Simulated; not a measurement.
# AlPd2: a trial structure relaxed

Aim: relax AlPd2 from this start, fluorite type (Fm-3m, No. 225), and see where it ends.

Computed with an electronic-structure code (DFT PBE, scalar-relativistic, plane waves, PAW, unless a step's input says otherwise).

## (1) The system as given

Symmetry: Fm-3m, No. 225, cubic system. The conventional cell has a = 5.548 Å, b = 5.548 Å, c = 5.548 Å, α = 90.00°, β = 90.00°, γ = 90.00°. Around Al (site symmetry m-3m) lie 8 Pd at 2.40 Å. Around Pd (site symmetry -43m) lie 4 Al at 2.40 Å.

Structure file:

```
Al Pd
1.0
     0.00000    2.77394    2.77394
     2.77394    0.00000    2.77394
     2.77394    2.77394    0.00000
Al Pd
1 2
Direct
  0.00000 0.00000 0.00000
  0.25000 0.25000 0.25000
  0.75000 0.75000 0.75000
```

## (2) A first look at the start

input.yaml reads:

```yaml
crystal:
  lattice:
    - [0.0, 2.7739353733, 2.7739353733]
    - [2.7739353733, 0.0, 2.7739353733]
    - [2.7739353733, 2.7739353733, 0.0]
  atoms:
    - { symbol: Al, position: [0.0, 0.0, 0.0] }
    - { symbol: Pd, position: [0.25, 0.25, 0.25] }
    - { symbol: Pd, position: [0.75, 0.75, 0.75] }
basis:
  ecutwfc: 420
kpoints:
  mp_grid: { grid: [6, 6, 6] }
hamiltonian:
  xc: pbe
scf:
  occupations: { method: gaussian, width: 0.1 }
  lower_state_search: "off"
output:
  forces: true
  stress: true
  eigenvalues: true
```

Run with:

```sh
> dft run input.yaml --threads 1 --pin off --max-ram 2560MiB --backend cpu --events-out ev --progress --plain --runs-dir out
```

Standard output (excerpt; [...] marks lines left out):

```text
[...]
SCF converged after 6 iterations
Free energy (F): -14484.708040 eV
[...]
E sigma→0 (E₀):  -14484.701537 eV
Entropy (-TS):   -0.013006 eV (-4.335 meV/atom)
Fermi energy:    16.843804 eV
[...]
--- Forces (eV/Å), atoms counted from 1 ---
  atom   1  Al    -0.00000000     0.00000000     0.00000000
  atom   2  Pd    -0.00000000    -0.00000000     0.00000000
  atom   3  Pd    -0.00000000     0.00000000    -0.00000000
[...]
--- Stress (GPa, compression-positive) ---
       27.194923      -0.000000       0.000000
        0.000000      27.194923       0.000000
       -0.000000       0.000000      27.194923
  P = ⅓ Tr σ = 27.1949 GPa (271.949 kbar)
--- Band table (eV; the first three rows and the last of 16) ---
  k-point 0: bands = ["-67.8676", "-67.8173", "-33.6881", "-33.6881", "-33.6881", "-33.5207", "-33.5207", "-33.5207", "7.7232", "11.4087", "11.4087", "11.4087", "11.6093", "11.6093", "15.1317", "15.1317", "15.1317", "16.3823", "16.3823", "22.8391", "22.8391", "22.8391", "24.3071", "25.3063"]
[...]
```

It took 1 s on 1 thread of Arm Neoverse V2, shared host; peak memory 0.28 GiB.

From the probe: pressure 27.2 GPa, largest force 0.00 eV/Å, gap on this mesh none (metal). Stress or forces are large, so a loose relaxation on a coarse mesh comes first.

## (3) A loose first relaxation

input.yaml: that of step 2 with these lines changed.

```diff
@@ -22 +22,6 @@
   eigenvalues: true
+relax:
+  adjacent_minimum: "off"
+  f_tol: 0.04
+  max_steps: 70
+  cell: { stress_tol: 0.4 }
```

Run with:

```sh
> dft run input.yaml --threads 1 --pin off --max-ram 2560MiB --backend cpu --events-out ev --progress --plain --runs-dir out
```

Standard output:

```text
Warning: RAYON_NUM_THREADS=1 ignored (pool sized by the plan → 1); use --threads N
Engine: dft, aarch64-unknown-linux-gnu
Pseudopotentials: kind: paw
Pseudopotential: Al, paw, valence charge 3, recommended cutoff 420 eV (normal), Al.paw
Pseudopotential: Pd, paw, valence charge 18, recommended cutoff 420 eV (normal), Pd.paw
Functional definition: PBE
  parameter kappa = 0.804
  parameter beta = 0.06672455060314922
  exchange = pbe_x(kappa = kappa, mu = beta*pi^2/3)
  correlation = pbe_c(beta = beta)
Crystal: 3 atoms, lattice volume = 42.689 Å³
Basis set: ecut = 420 eV, 869 PW (Γ), exchange–correlation on 54×54×54 points (8 copies of the dense FFT grid, shifted against one another)
Bands: 24, of which v1, the nominal top of the filled ones, is band 20 counted from 1 (19 counted from 0)
Symmetry: 48 space group operations
Space group: Fm-3m (ITA 225), of the structure as read, at distance tolerance 3.5e-5 Å
k-points: 16 of 216
Non-local potential: Al, projectors of the file, l = 0: 2, l = 1: 2, l = 2: 1
Non-local potential: Pd, projectors of the file, l = 0: 2, l = 1: 2, l = 2: 2, l = 3: 1
PAW form: soft (Blöchl's): semilocal exchange-correlation on the pseudo side does not see the compensation charge
PAW one-centre angular grid: Al, 110 points (default); XC on 64 Gauss nodes
PAW one-centre angular grid: Pd, 590 points (default); XC on 64 Gauss nodes
Initial density: superposition of atomic densities (neutral atoms: chi_scale 0, normalization atom), corrected by the library's trained network
Initial wavefunctions: pseudopotential atomic-orbital guess
Functional: x = pbe(κ = 0.804, μ = 0.2195149727645171), c = pbe(β = 0.06672455060314922)
SCF iter   1: F=—  HF=-14484.707456 eV  |F-HF|=—  |Δ(HF+E_count)|=         —  Δρ=1.35e-3  dr2=2.86e-4  ethr=1.77e-3  ⟨swp⟩=5.2  Hψ=1690  notcnv=0
preconditioner: auto → Kerker (q_TF=auto, 2.688 Å⁻¹)  [metal: Δε(μ)=0.034 eV  Ē_g=9.152 eV  σ=0.100 eV  W_gap=0.19  n_scr=14 (ndim 8)  ℏωp=27.3 eV  f_vac=0.002  D(μ)=2.60/eV (n_scr^D=26)]
SCF iter   2: F=—  HF=-14484.707887 eV  |F-HF|=—  |Δ(HF+E_count)|=   4.31e-4  Δρ=7.87e-4  dr2=1.22e-4  ethr=7.34e-7  ⟨swp⟩=2.1  Hψ=799  notcnv=0
SCF iter   3: F=—  HF=-14484.708027 eV  |F-HF|=—  |Δ(HF+E_count)|=   1.40e-4  Δρ=2.99e-4  dr2=4.15e-5  ethr=3.12e-7  ⟨swp⟩=2.0  Hψ=530  notcnv=0
SCF iter   4: F=—  HF=-14484.708040 eV  |F-HF|=—  |Δ(HF+E_count)|=   1.30e-5  Δρ=1.10e-4  dr2=4.68e-6  ethr=1.06e-7  ⟨swp⟩=2.1  Hψ=531  notcnv=0
SCF iter   5: F=—  HF=-14484.708040 eV  |F-HF|=—  |Δ(HF+E_count)|=   4.43e-7  Δρ=2.76e-5  dr2=2.88e-7  ethr=1.20e-8  ⟨swp⟩=2.0  Hψ=532  notcnv=0
SCF iter   6: F=-14484.708040 eV  HF=-14484.708040 eV  |F-HF|=1.42e-8  |Δ(HF+E_count)|=   1.58e-7  Δρ=1.19e-5  dr2=5.02e-8  ethr=2.56e-10  ⟨swp⟩=5.9  Hψ=1458  notcnv=0
SCF 1 converged in 6 iterations: F = -14484.708040 eV  dr2 = 5.02e-8
relax step   1: F+E_penalty+E_count = -14484.70804000 eV  Δ(F+E_penalty+E_count) = +0.000e0 eV  max|allowed force component| = 7.324e-18 eV/Å  Δτ_max = 0.0000 Å  P = +27.195 GPa  Ω = 42.689 Å³  (6 SCF iters, dr2 threshold 1.00e-7 eV, accepted)
Crystal: 3 atoms, lattice volume = 48.264 Å³
Basis set: ecut = 420 eV, 941 PW (Γ), exchange–correlation on 54×54×54 points (8 copies of the dense FFT grid, shifted against one another)
Initial density: handed on by an earlier stage of this run
Initial wavefunctions: those handed on with the density
iter 1 solved again at ethr=6.20e-4 eV; its pass at ethr=3.10e-3 eV (dr2=2.42e-1 eV) is discarded
SCF iter   1: F=—  HF=-14485.255090 eV  |F-HF|=—  |Δ(HF+E_count)|=         —  Δρ=1.86e-2  dr2=2.42e-1  ethr=6.20e-4  ⟨swp⟩=1.0  Hψ=1940  notcnv=0
preconditioner: auto → Kerker (q_TF=auto, 2.633 Å⁻¹)  [metal: Δε(μ)=0.025 eV  Ē_g=8.296 eV  σ=0.100 eV  W_gap=0.14  n_scr=14 (ndim 8)  ℏωp=25.6 eV  f_vac=0.006  D(μ)=2.02/eV (n_scr^D=14)]
SCF iter   2: F=—  HF=-14485.200164 eV  |F-HF|=—  |Δ(HF+E_count)|=   5.49e-2  Δρ=8.00e-3  dr2=2.51e-2  ethr=6.20e-4  ⟨swp⟩=2.2  Hψ=599  notcnv=0
SCF iter   3: F=—  HF=-14485.194675 eV  |F-HF|=—  |Δ(HF+E_count)|=   5.49e-3  Δρ=3.59e-3  dr2=6.37e-3  ethr=6.43e-5  ⟨swp⟩=1.0  Hψ=488  notcnv=0
SCF iter   4: F=—  HF=-14485.193071 eV  |F-HF|=—  |Δ(HF+E_count)|=   1.60e-3  Δρ=5.52e-4  dr2=1.60e-4  ethr=1.63e-5  ⟨swp⟩=2.1  Hψ=517  notcnv=0
SCF iter   5: F=—  HF=-14485.192962 eV  |F-HF|=—  |Δ(HF+E_count)|=   1.10e-4  Δρ=1.30e-4  dr2=1.11e-5  ethr=4.10e-7  ⟨swp⟩=2.1  Hψ=547  notcnv=0
SCF iter   6: F=—  HF=-14485.192958 eV  |F-HF|=—  |Δ(HF+E_count)|=   3.87e-6  Δρ=2.96e-5  dr2=4.66e-7  ethr=2.85e-8  ⟨swp⟩=2.0  Hψ=541  notcnv=0
SCF iter   7: F=-14485.192958 eV  HF=-14485.192958 eV  |F-HF|=1.10e-8  |Δ(HF+E_count)|=   1.13e-8  Δρ=1.03e-5  dr2=7.33e-8  ethr=7.69e-10  ⟨swp⟩=6.6  Hψ=1537  notcnv=0
SCF 2 converged in 7 iterations: F = -14485.192958 eV  dr2 = 7.33e-8
relax step   2: F+E_penalty+E_count = -14485.19295775 eV  Δ(F+E_penalty+E_count) = -4.849e-1 eV  max|allowed force component| = 8.481e-18 eV/Å  Δτ_max = 0.0000 Å  P = +3.396 GPa  Ω = 48.264 Å³  energy of the carried Pulay correction = -2.675e-3 eV  (7 SCF iters, dr2 threshold 3.00e-7 eV, accepted)
Crystal: 3 atoms, lattice volume = 49.179 Å³
iter 1 solved again at ethr=1.50e-5 eV; its pass at ethr=3.10e-3 eV (dr2=5.86e-3 eV) is discarded
SCF iter   1: F=—  HF=-14485.205829 eV  |F-HF|=—  |Δ(HF+E_count)|=         —  Δρ=2.95e-3  dr2=6.16e-3  ethr=1.50e-5  ⟨swp⟩=1.1  Hψ=1825  notcnv=0
preconditioner: auto → Kerker (q_TF=auto, 2.625 Å⁻¹)  [metal: Δε(μ)=0.040 eV  Ē_g=8.044 eV  σ=0.100 eV  W_gap=0.22  n_scr=14 (ndim 8)  ℏωp=25.4 eV  f_vac=0.007  D(μ)=2.18/eV (n_scr^D=14)]
SCF iter   2: F=—  HF=-14485.204734 eV  |F-HF|=—  |Δ(HF+E_count)|=   1.09e-3  Δρ=1.51e-3  dr2=1.68e-3  ethr=1.50e-5  ⟨swp⟩=1.1  Hψ=386  notcnv=0
SCF iter   3: F=—  HF=-14485.204327 eV  |F-HF|=—  |Δ(HF+E_count)|=   4.07e-4  Δρ=3.30e-4  dr2=9.30e-5  ethr=4.30e-6  ⟨swp⟩=2.4  Hψ=500  notcnv=0
SCF iter   4: F=—  HF=-14485.204255 eV  |F-HF|=—  |Δ(HF+E_count)|=   7.25e-5  Δρ=8.28e-5  dr2=3.75e-6  ethr=2.38e-7  ⟨swp⟩=2.2  Hψ=525  notcnv=0
iter 5 did not close the SCF: its close was put off for the readings that it lacked (scf_convergence_deferred on its scf_iter line)
SCF iter   5: F=-14485.204254 eV  HF=-14485.204254 eV  |F-HF|=2.41e-8  |Δ(HF+E_count)|=   1.10e-6  Δρ=1.95e-5  dr2=1.45e-7  ethr=9.63e-9  ⟨swp⟩=2.2  Hψ=548  notcnv=0
SCF iter   6: F=-14485.204254 eV  HF=-14485.204254 eV  |F-HF|=1.23e-9  |Δ(HF+E_count)|=   8.36e-9  Δρ=3.26e-6  dr2=4.43e-9  ethr=3.71e-10  ⟨swp⟩=2.2  Hψ=1282  notcnv=0
SCF 3 converged in 6 iterations: F = -14485.204254 eV  dr2 = 4.43e-9
relax step   3: F+E_penalty+E_count = -14485.20425376 eV  Δ(F+E_penalty+E_count) = -1.130e-2 eV  max|allowed force component| = 1.426e-17 eV/Å  Δτ_max = 0.0000 Å  P = +0.746 GPa  Ω = 49.179 Å³  energy of the carried Pulay correction = -3.084e-3 eV  (6 SCF iters, dr2 threshold 3.00e-7 eV, accepted)
Crystal: 3 atoms, lattice volume = 49.443 Å³
iter 1 solved again at ethr=9.65e-7 eV; its pass at ethr=3.10e-3 eV (dr2=3.76e-4 eV) is discarded
SCF iter   1: F=—  HF=-14485.204958 eV  |F-HF|=—  |Δ(HF+E_count)|=         —  Δρ=8.45e-4  dr2=5.09e-4  ethr=9.65e-7  ⟨swp⟩=2.1  Hψ=1782  notcnv=0
preconditioner: auto → Kerker (q_TF=auto, 2.623 Å⁻¹)  [metal: Δε(μ)=0.041 eV  Ē_g=7.990 eV  σ=0.100 eV  W_gap=0.23  n_scr=14 (ndim 8)  ℏωp=25.3 eV  f_vac=0.008  D(μ)=2.20/eV (n_scr^D=14)]
SCF iter   2: F=—  HF=-14485.204870 eV  |F-HF|=—  |Δ(HF+E_count)|=   8.80e-5  Δρ=4.27e-4  dr2=1.34e-4  ethr=9.65e-7  ⟨swp⟩=1.2  Hψ=410  notcnv=0
SCF iter   3: F=—  HF=-14485.204777 eV  |F-HF|=—  |Δ(HF+E_count)|=   9.36e-5  Δρ=1.02e-4  dr2=9.22e-6  ethr=3.43e-7  ⟨swp⟩=1.9  Hψ=484  notcnv=0
SCF iter   4: F=—  HF=-14485.204774 eV  |F-HF|=—  |Δ(HF+E_count)|=   2.32e-6  Δρ=2.62e-5  dr2=3.48e-7  ethr=2.36e-8  ⟨swp⟩=2.0  Hψ=506  notcnv=0
iter 5 did not close the SCF: its close was put off for the readings that it lacked (scf_convergence_deferred on its scf_iter line)
SCF iter   5: F=-14485.204774 eV  HF=-14485.204774 eV  |F-HF|=1.60e-9  |Δ(HF+E_count)|=   9.70e-8  Δρ=6.00e-6  dr2=1.42e-8  ethr=8.91e-10  ⟨swp⟩=2.2  Hψ=558  notcnv=0
SCF iter   6: F=-14485.204774 eV  HF=-14485.204774 eV  |F-HF|=2.26e-10  |Δ(HF+E_count)|=  1.56e-10  Δρ=9.88e-7  dr2=4.62e-10  ethr=3.63e-11  ⟨swp⟩=1.5  Hψ=1020  notcnv=0
SCF 4 converged in 6 iterations: F = -14485.204774 eV  dr2 = 4.62e-10
relax step   4: F+E_penalty+E_count = -14485.20477414 eV  Δ(F+E_penalty+E_count) = -5.204e-4 eV  max|allowed force component| = 2.506e-17 eV/Å  Δτ_max = 0.0000 Å  P = +0.030 GPa  Ω = 49.443 Å³  energy of the carried Pulay correction = -3.200e-3 eV  (6 SCF iters, dr2 threshold 3.00e-7 eV, accepted)
Basis set: ecut = 420 eV, 941 PW (Γ), exchange–correlation on 60×60×60 points (8 copies of the dense FFT grid, shifted against one another)
Initial wavefunctions: pseudopotential atomic-orbital guess (no wavefunctions were taken with the density)
iter 1 solved again at ethr=2.41e-8 eV; its pass at ethr=3.10e-3 eV (dr2=9.39e-6 eV) is discarded
SCF iter   1: F=—  HF=-14485.208319 eV  |F-HF|=—  |Δ(HF+E_count)|=         —  Δρ=4.89e-4  dr2=3.92e-6  ethr=2.41e-8  ⟨swp⟩=3.4  Hψ=2714  notcnv=0
preconditioner: auto → Kerker (q_TF=auto, 2.623 Å⁻¹)  [metal: Δε(μ)=0.043 eV  Ē_g=7.983 eV  σ=0.100 eV  W_gap=0.24  n_scr=14 (ndim 8)  ℏωp=25.3 eV  f_vac=0.007  D(μ)=2.21/eV (n_scr^D=14)]
SCF iter   2: F=—  HF=-14485.208688 eV  |F-HF|=—  |Δ(HF+E_count)|=   3.69e-4  Δρ=2.50e-4  dr2=1.11e-6  ethr=1.00e-8  ⟨swp⟩=1.8  Hψ=421  notcnv=0
SCF iter   3: F=—  HF=-14485.208816 eV  |F-HF|=—  |Δ(HF+E_count)|=   1.28e-4  Δρ=6.88e-6  dr2=6.30e-9  ethr=2.85e-9  ⟨swp⟩=2.0  Hψ=525  notcnv=0
iter 4 did not close the SCF: its close was put off for the readings that it lacked (scf_convergence_deferred on its scf_iter line)
SCF iter   4: F=-14485.208816 eV  HF=-14485.208816 eV  |F-HF|=3.43e-9  |Δ(HF+E_count)|=   4.91e-9  Δρ=2.18e-6  dr2=1.04e-9  ethr=1.62e-11  ⟨swp⟩=2.2  Hψ=599  notcnv=0
iter 5 did not close the SCF: its close was put off for the readings that it lacked (scf_convergence_deferred on its scf_iter line)
SCF iter   5: F=-14485.208816 eV  HF=-14485.208816 eV  |F-HF|=1.82e-11  |Δ(HF+E_count)|=   3.72e-9  Δρ=4.09e-7  dr2=6.78e-11  ethr=2.68e-12  ⟨swp⟩=2.1  Hψ=456  notcnv=0
SCF iter   6: F=-14485.208816 eV  HF=-14485.208816 eV  |F-HF|=3.64e-12  |Δ(HF+E_count)|=  3.64e-11  Δρ=6.09e-8  dr2=2.09e-12  ethr=1.00e-12  ⟨swp⟩=2.0  Hψ=1047  notcnv=0
SCF 5 converged in 6 iterations: F = -14485.208816 eV  dr2 = 2.09e-12
relax step   5: F+E_penalty+E_count = -14485.20881619 eV  Δ(F+E_penalty+E_count) = -4.042e-3 eV  max|allowed force component| = 2.313e-17 eV/Å  Δτ_max = 0.0000 Å  P = +0.136 GPa  Ω = 49.443 Å³  stress off target by 1.36e-1 GPa  SCF on the basis re-selected at this cell (its energy is not comparable with the rows above)  (6 SCF iters)
basis re-selected at this cell: Δ(F+E_penalty+E_count) = -4.042e-3 eV, ΔP = +0.105 GPa vs the last step (what re-selecting the basis moved, of the pressure what is left beyond the Pulay correction that the steps carried, after the strain that the cell walked since its last selection, with what the two solves' SCF thresholds leave and, on support functions, any second-order correction that the steps lacked; it is no measure of the basis error at this ecutwfc). The dense FFT grid was sized anew with the basis: this SCF ran on 30×30×30 points, the steps before it on 27×27×27, so part of this shift can come from that change (see relax.cell in the input reference). This SCF's stress stands 1.36e-1 GPa from its target on what of the cell is left free (relax.cell.stress_tol is 4.00e-1 GPa) and its largest allowed force component is 2.31e-17 eV/Å (relax.f_tol is 4.00e-2 eV/Å): within both
SCF converged after 6 iterations
Free energy (F): -14485.208816 eV
Harris-Foulkes:  -14485.208816 eV  (|F-HF|=3.64e-12)
Internal energy: -14485.197744 eV  (E = F + TS)
E sigma→0 (E₀):  -14485.203280 eV
Entropy (-TS):   -0.011072 eV (-3.691 meV/atom)
Fermi energy:    13.890912 eV
--- Per-component energies (eV) ---
  E_band       = -468.558427
  E_kinetic    = 1053.944387
  E_local      = -4805.409748  (includes V_loc(G=0)·N_el)
  E_nonlocal   = 443.815717
  E_hartree    = 1978.564203
  E_xc         = -378.259017
  E_vxc        = -453.654257  (∫ρ·V_xc dr)
  E_paw        = -7968.755662  (= ΣΔE_a)
  E_vpaw       = -664.383380  (= ΣTr[D̂ρ^β])
  E_aug_tail   = 0.000366  (compensation charges beyond the density's cutoff)
  E_ewald      = -4809.097990
  E_smearing   = -0.011072  (= −TS)
  E_closure    = 0.000000  (closes the sum)
  Σ components = -14485.208816   (vs F -14485.208816, Δ=0.00e0)
--- Forces (eV/Å), atoms counted from 1 ---
  atom   1  Al    -0.00000000     0.00000000    -0.00000000
  atom   2  Pd     0.00000000    -0.00000000    -0.00000000
  atom   3  Pd     0.00000000     0.00000000     0.00000000
  max |Σ_I F_I| component: 8.67e-18 eV/Å
--- Stress (GPa, compression-positive) ---
        0.135628      -0.000000       0.000000
       -0.000000       0.135628       0.000000
       -0.000000       0.000000       0.135628
  P = ⅓ Tr σ = 0.1356 GPa (1.356 kbar)
--- Band table (eV; the first three rows and the last of 16) ---
  k-point 0: bands = ["-70.4594", "-70.4342", "-36.2380", "-36.2380", "-36.2380", "-36.1408", "-36.1408", "-36.1408", "5.6667", "9.3288", "9.3288", "9.3288", "9.5584", "9.5584", "12.3347", "12.3347", "12.3347", "13.3204", "13.3204", "19.4545", "19.4545", "19.4545", "20.7182", "21.2395"]
  k-point 1: bands = ["-70.4577", "-70.4359", "-36.2321", "-36.2316", "-36.2316", "-36.1481", "-36.1474", "-36.1474", "6.0313", "9.3458", "9.4761", "9.4761", "9.7569", "9.7569", "12.1566", "12.1772", "12.1772", "12.9128", "12.9128", "17.0034", "19.4386", "19.4386", "20.7480", "21.4653"]
  k-point 2: bands = ["-70.4530", "-70.4405", "-36.2155", "-36.2141", "-36.2141", "-36.1673", "-36.1655", "-36.1655", "6.9549", "9.4873", "9.8771", "9.8771", "10.3035", "10.3035", "11.7149", "11.7149", "11.7871", "12.0600", "12.0600", "13.9159", "19.3792", "19.3792", "20.8020", "21.3939"]
  k-point 15: bands = ["-70.4488", "-70.4446", "-36.2593", "-36.2528", "-36.2201", "-36.1609", "-36.1287", "-36.1237", "7.9747", "9.2671", "9.9126", "10.2685", "10.3055", "11.0878", "11.4273", "11.6757", "11.9354", "12.2308", "12.5125", "13.9377", "14.8101", "14.8248", "20.9336", "22.0394"]
--- Relaxed structure (4 steps of the walk, 4 accepted, 1 SCFs on fresh bases) ---
  F+E_penalty+E_count = -14485.20881619 eV   max|allowed force component| = 2.313e-17 eV/Å   (the final SCF, on the basis selected at the relaxed cell)
  cell:  # Å, volume = 49.4431 Å³
    - [1.2611045781416585e-33, 2.9131211661323677, 2.9131211661323677]
    - [2.9131211661323677, 1.1209818472370297e-33, 2.9131211661323677]
    - [2.9131211661323677, 2.9131211661323677, -1.2802122232650171e-33]
  atoms:
    - { symbol: Al, position: [1.8712200420874586e-34, -3.2756968382599634e-35, -1.9816247272441634e-34] }
    - { symbol: Pd, position: [0.25, 0.25, 0.25] }
    - { symbol: Pd, position: [0.7499999999999999, 0.7499999999999999, 0.7499999999999999] }
```

It took 5.6 s on 1 thread of Arm Neoverse V2, shared host; peak memory 0.3 GiB.

Relaxation path:

```
step  energy from step 1 (eV/cell)  largest force component (eV/Å)  pressure (GPa)  volume (Å³)
   1                        0.0000                          0.0000           27.19        42.69
   2                       -0.4849                          0.0000            3.40        48.26
   3                       -0.4962                          0.0000            0.75        49.18
   4                       -0.4967                          0.0000            0.03        49.44
   5                       -0.5008                          0.0000            0.14        49.44
```

Step 1 is the start. Step 5 repeats the geometry before it on a plane-wave basis chosen anew for that cell, so its energy need not be comparable with the rows above.

Lengths and angles in the start's conventional setting:

|  | before | after | change |
| --- | --- | --- | --- |
| a (Å) | 5.548 | 5.826 | +5.0 % |
| b (Å) | 5.548 | 5.826 | +5.0 % |
| c (Å) | 5.548 | 5.826 | +5.0 % |
| volume (Å³/atom) | 14.23 | 16.48 | +15.8 % |
| shortest distance (Å) | 2.402 | 2.523 | +5.0 % |
| space group (0.01 Å) | Fm-3m | Fm-3m | same |

The run keeps the 48 symmetry operations of the start, so it could not have lowered the symmetry.

## (4) Full relaxation

input.yaml reads:

```yaml
crystal:
  lattice:
    - [0.0, 2.9131211661, 2.9131211661]
    - [2.9131211661, 0.0, 2.9131211661]
    - [2.9131211661, 2.9131211661, 0.0]
  atoms:
    - { symbol: Al, position: [0.0, 0.0, 0.0] }
    - { symbol: Pd, position: [0.25, 0.25, 0.25] }
    - { symbol: Pd, position: [0.75, 0.75, 0.75] }
basis:
  ecutwfc: 420
kpoints:
  mp_grid: { grid: [14, 14, 14] }
hamiltonian:
  xc: pbe
scf:
  occupations: { method: gaussian, width: 0.1 }
output:
  forces: true
  stress: true
  eigenvalues: true
relax:
  adjacent_minimum: "off"
  f_tol: 0.01
  max_steps: 80
  cell: { stress_tol: 0.05 }
```

Run with:

```sh
> dft run input.yaml --threads 1 --pin off --max-ram 2560MiB --backend cpu --events-out ev --progress --plain --runs-dir out
```

Standard output (excerpt; [...] marks lines left out):

```text
Warning: RAYON_NUM_THREADS=1 ignored (pool sized by the plan → 1); use --threads N
[...]
[... 4 set-up lines as earlier in the session ...]
[...]
Crystal: 3 atoms, lattice volume = 49.443 Å³
Basis set: ecut = 420 eV, 941 PW (Γ), exchange–correlation on 60×60×60 points (8 copies of the dense FFT grid, shifted against one another)
Bands: 24, of which v1, the nominal top of the filled ones, is band 20 counted from 1 (19 counted from 0)
[... 1 set-up line as earlier in the session ...]
Space group: Fm-3m (ITA 225), of the structure as read, at distance tolerance 3.7e-5 Å
k-points: 104 of 2744
[...]
SCF iter   1: F=—  HF=-14485.234540 eV  |F-HF|=—  |Δ(HF+E_count)|=         —  Δρ=1.82e-3  dr2=1.28e-3  ethr=1.77e-3  ⟨swp⟩=5.1  Hψ=10845  notcnv=0
[...]
Fermi energy:    13.992103 eV
[...]
--- Forces (eV/Å), atoms counted from 1 ---
  atom   1  Al    -0.00000000     0.00000000    -0.00000000
  atom   2  Pd    -0.00000000    -0.00000000    -0.00000000
  atom   3  Pd     0.00000000    -0.00000000     0.00000000
[...]
--- Stress (GPa, compression-positive) ---
       -0.016262      -0.000000       0.000000
       -0.000000      -0.016262      -0.000000
       -0.000000       0.000000      -0.016262
  P = ⅓ Tr σ = -0.0163 GPa (-0.163 kbar)
--- Band table (eV; the first three rows and the last of 104) ---
[... band rows left out ...]
[...]
--- Relaxed structure (1 steps of the walk, 1 accepted, 1 SCFs on fresh bases) ---
  F+E_penalty+E_count = -14485.23490557 eV   max|allowed force component| = 2.698e-18 eV/Å   (the final SCF, on the basis selected at the relaxed cell)
  cell:  # Å, volume = 49.4431 Å³
    - [0.0, 2.9131211661, 2.9131211661]
    - [2.9131211661, 0.0, 2.9131211661]
    - [2.9131211661, 2.9131211661, 0.0]
  atoms:
    - { symbol: Al, position: [0.0, 0.0, 0.0] }
    - { symbol: Pd, position: [0.25, 0.25, 0.25] }
    - { symbol: Pd, position: [0.75, 0.75, 0.75] }
```

Wall time 12 s (1 thread of Arm Neoverse V2, shared host); peak memory 0.38 GiB.

Step by step:

```csv
step,energy from step 1 (eV/cell),largest force component (eV/Å),pressure (GPa),volume (Å³)
1,0.0000,0.0000,-0.02,49.44
2,0.0000,0.0000,-0.02,49.44
```

Step 1 is the start. Step 2 repeats the geometry before it on a plane-wave basis chosen anew for that cell, so its energy need not be comparable with the rows above.

Lengths and angles in the start's conventional setting:

|  | before | after | change |
| --- | --- | --- | --- |
| a (Å) | 5.826 | 5.826 | 0.0 % |
| b (Å) | 5.826 | 5.826 | 0.0 % |
| c (Å) | 5.826 | 5.826 | 0.0 % |
| volume (Å³/atom) | 16.48 | 16.48 | 0.0 % |
| shortest distance (Å) | 2.523 | 2.523 | 0.0 % |
| space group (0.01 Å) | Fm-3m | Fm-3m | same |

The run keeps the 48 symmetry operations of the start, so it could not have lowered the symmetry.

[end of part 1 of 2]
